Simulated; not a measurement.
**Mt in [Rn] 5f14 6d6.5 7s2 7p0.5: an all-electron calculation**

Aim: the levels, the sizes of the orbitals and the parts of the energy of neutral meitnerium.

The numbers are computed with a radial shooting solver on a logarithmic mesh, Libxc functionals (Dirac Kohn-Sham, PBE, spin-unpolarised, spherical densities, finite nucleus; open shells fill j = l - 1/2 first), except any that are marked as measured or tabulated.

### Step 1. The atom as given

| Property | Result |
| --- | --- |
| element | meitnerium (Z = 109) |
| charge | 0 |
| electrons | 109 |
| configuration | [Rn] 5f14 6d6.5 7s2 7p0.5 |
| nuclear rms radius | 6.0196 fm |

In the logs a row gives level, spin channel, occupation and eigenvalue; Etot, Ekin, Encl (electron-nucleus), Eh (Hartree) and Exc are energies, all in hartree; err is the last residual, it the number of iterations.

### Step 2. Self-consistent calculation

The run's settings:

```text
Z 109
configuration [Rn] 5f14 6d6.5 7s2 7p0.5 6f0 7d0
relativity Dirac
functional pbe,pbe
spin unpolarised
j_filling energy
nucleus finite rms 6.0196 fm
c 137.035999084
```

The run is started by

```console
> python run_ks.py task.json out
```

All runs below come from this command, one after another.

The log of the run:

```text
1s1/2   1   2.0000       -6533.38536267
2s1/2   1   2.0000       -1309.64389238
2p1/2   1   2.0000       -1274.59439232
2p3/2   1   4.0000        -932.97580742
3s1/2   1   2.0000        -347.93399747
3p1/2   1   2.0000        -330.86299447
3p3/2   1   4.0000        -248.80273834
3d3/2   1   4.0000        -221.94808047
3d5/2   1   6.0000        -207.43990316
4s1/2   1   2.0000         -97.59946737
4p1/2   1   2.0000         -89.31585126
4p3/2   1   4.0000         -66.20494633
4d3/2   1   4.0000         -53.25822610
4d5/2   1   6.0000         -49.41648477
4f5/2   1   6.0000         -32.39541612
4f7/2   1   8.0000         -31.27863782
5s1/2   1   2.0000         -24.42840354
5p1/2   1   2.0000         -20.78992065
5p3/2   1   4.0000         -14.33721463
5d3/2   1   4.0000          -9.02595843
5d5/2   1   6.0000          -8.09832768
5f5/2   1   6.0000          -1.94103624
5f7/2   1   8.0000          -1.76053083
6s1/2   1   2.0000          -4.11103907
6p1/2   1   2.0000          -2.86659397
6p3/2   1   4.0000          -1.63778914
6d3/2   1   4.0000          -0.29538168
6d5/2   1   2.5000          -0.21284699
7s1/2   1   2.0000          -0.31794358
7p1/2   1   0.5000          -0.10663482
7p3/2   1   0.0000          -0.03862388
6f5/2   1   0.0000           0.00026619
6f7/2   1   0.0000           0.00026619
7d3/2   1   0.0000           0.00017846
7d5/2   1   0.0000           0.00017846
Etot -43950.321465058594
Ekin 60893.85326785499
Encl -120008.45761305805
Eh 15829.263876306184
Exc -664.9809961617109
err 5.520936666541142e-10
it 15
```

Residual by iteration: 2.4e+01, 1.4e+01, 2.3e+00, 2.5e-01, 3.9e-02, 1.0e-02, 3.5e-03, 1.9e-03, 2.9e-04, 5.1e-05, 1.2e-05, 4.0e-08, 3.6e-08, 5.5e-10, 5.5e-10.

### Step 3. Shells

Radial moments (bohr):

| level | occupation | energy (eV) | <r> | outermost maximum (interpolated) | 90 % within | nodes |
| --- | --- | --- | --- | --- | --- | --- |
| 1s1/2 | 2 | -177782 | 0.01035 | 0.00568 | 0.0196 | 0 |
| 2s1/2 | 2 | -35637 | 0.04245 | 0.0365 | 0.0684 | 1 |
| 2p1/2 | 2 | -34683 | 0.03319 | 0.0242 | 0.0579 | 0 |
| 2p3/2 | 4 | -25388 | 0.04605 | 0.0357 | 0.0751 | 0 |
| 3s1/2 | 2 | -9467.8 | 0.1121 | 0.105 | 0.167 | 2 |
| 3p1/2 | 2 | -9003.2 | 0.1038 | 0.0955 | 0.159 | 1 |
| 3p3/2 | 4 | -6770.3 | 0.1267 | 0.118 | 0.190 | 1 |
| 3d3/2 | 4 | -6039.5 | 0.1082 | 0.0892 | 0.168 | 0 |
| 3d5/2 | 6 | -5644.7 | 0.1145 | 0.0948 | 0.177 | 0 |
| 4s1/2 | 2 | -2655.8 | 0.2407 | 0.232 | 0.345 | 3 |
| 4p1/2 | 2 | -2430.4 | 0.2364 | 0.226 | 0.343 | 2 |
| 4p3/2 | 4 | -1801.5 | 0.2786 | 0.267 | 0.402 | 2 |
| 4d3/2 | 4 | -1449.2 | 0.2703 | 0.253 | 0.399 | 1 |
| 4d5/2 | 6 | -1344.7 | 0.2818 | 0.264 | 0.415 | 1 |
| 4f5/2 | 6 | -881.52 | 0.2615 | 0.217 | 0.399 | 0 |
| 4f7/2 | 8 | -851.14 | 0.2669 | 0.221 | 0.406 | 0 |
| 5s1/2 | 2 | -664.73 | 0.4794 | 0.464 | 0.675 | 4 |
| 5p1/2 | 2 | -565.72 | 0.4885 | 0.469 | 0.693 | 3 |
| 5p3/2 | 4 | -390.14 | 0.5731 | 0.548 | 0.812 | 3 |
| 5d3/2 | 4 | -245.61 | 0.6109 | 0.569 | 0.882 | 2 |
| 5d5/2 | 6 | -220.37 | 0.6372 | 0.592 | 0.920 | 2 |
| 6s1/2 | 2 | -111.87 | 1.003 | 0.935 | 1.41 | 5 |
| 6p1/2 | 2 | -78.004 | 1.081 | 0.988 | 1.54 | 4 |
| 5f5/2 | 6 | -52.818 | 0.7679 | 0.649 | 1.17 | 1 |
| 5f7/2 | 8 | -47.906 | 0.7875 | 0.663 | 1.20 | 1 |
| 6p3/2 | 4 | -44.567 | 1.328 | 1.19 | 1.91 | 4 |
| 7s1/2 | 2 | -8.652 | 2.670 | 2.27 | 3.92 | 6 |
| 6d3/2 | 4 | -8.038 | 1.871 | 1.48 | 2.87 | 3 |
| 6d5/2 | 2.5 | -5.792 | 2.046 | 1.58 | 3.18 | 3 |
| 7p1/2 | 0.5 | -2.902 | 3.568 | 2.79 | 5.50 | 5 |
| 7p3/2 | 0 | -1.051 | 5.181 | 3.89 | 8.14 | 5 |

Radial density 4πr²ρ:

| r (bohr) | 4πr²ρ (e/bohr) |
| --- | --- |
| 0.000546 | 31.77 |
| 0.000904 | 55.83 |
| 0.00150 | 91.94 |
| 0.00248 | 138.0 |
| 0.00410 | 180.0 |
| 0.00674 | 191.6 |
| 0.0112 | 168.4 |
| 0.0185 | 173.7 |
| 0.0306 | 218.9 |
| 0.0506 | 185.5 |
| 0.0837 | 217.3 |
| 0.139 | 163.2 |
| 0.229 | 171.2 |
| 0.380 | 73.72 |
| 0.629 | 61.09 |
| 1.04 | 24.12 |
| 1.71 | 7.999 |
| 2.83 | 2.221 |
| 4.68 | 0.2547 |

Slater integrals of the outer shells (eV):

| integral | shells | value |
| --- | --- | --- |
| F0 | 7p1/2, 7p1/2 | 6.927 |
| F2 | 7p1/2, 7p1/2 | 3.628 |
| F0 | 7p1/2, 6d5/2 | 8.342 |
| F2 | 7p1/2, 6d5/2 | 3.397 |
| G1 | 7p1/2, 6d5/2 | 2.924 |
| G3 | 7p1/2, 6d5/2 | 1.927 |
| F0 | 7p1/2, 6d3/2 | 8.484 |
| F2 | 7p1/2, 6d3/2 | 3.222 |
| G1 | 7p1/2, 6d3/2 | 2.395 |
| G3 | 7p1/2, 6d3/2 | 1.634 |

X-ray form factor f at sin θ/λ (1/Å): 0.05: 107.50, 0.15: 98.64, 0.25: 88.25, 0.4: 74.63, 0.6: 60.57, 1: 43.26, 1.5: 31.69.

### Step 4. What came out

```
                        quantity                   value
                    total energy     -43950.3215 hartree
exchange-correlation share of it                  1.51 %
                            −T/E                  1.3855
          highest occupied level        7p1/2, -2.902 eV
    most extended occupied level  7p1/2, <r> = 3.57 bohr
 radius at density 0.001 e/bohr³               4.63 bohr
    maxima of the radial density                       5
```

The radial density shows 5 maxima for 7 occupied principal shells; where shells overlap, one shows as a shoulder or not at all. −T/E is 1.386: with relativity the kinetic term as defined here no longer equals −E. No measured value stands beside this run: past hassium the ground configuration itself is only predicted.

The run behind this took 0.32 s (wall time) on one thread (processor not recorded).
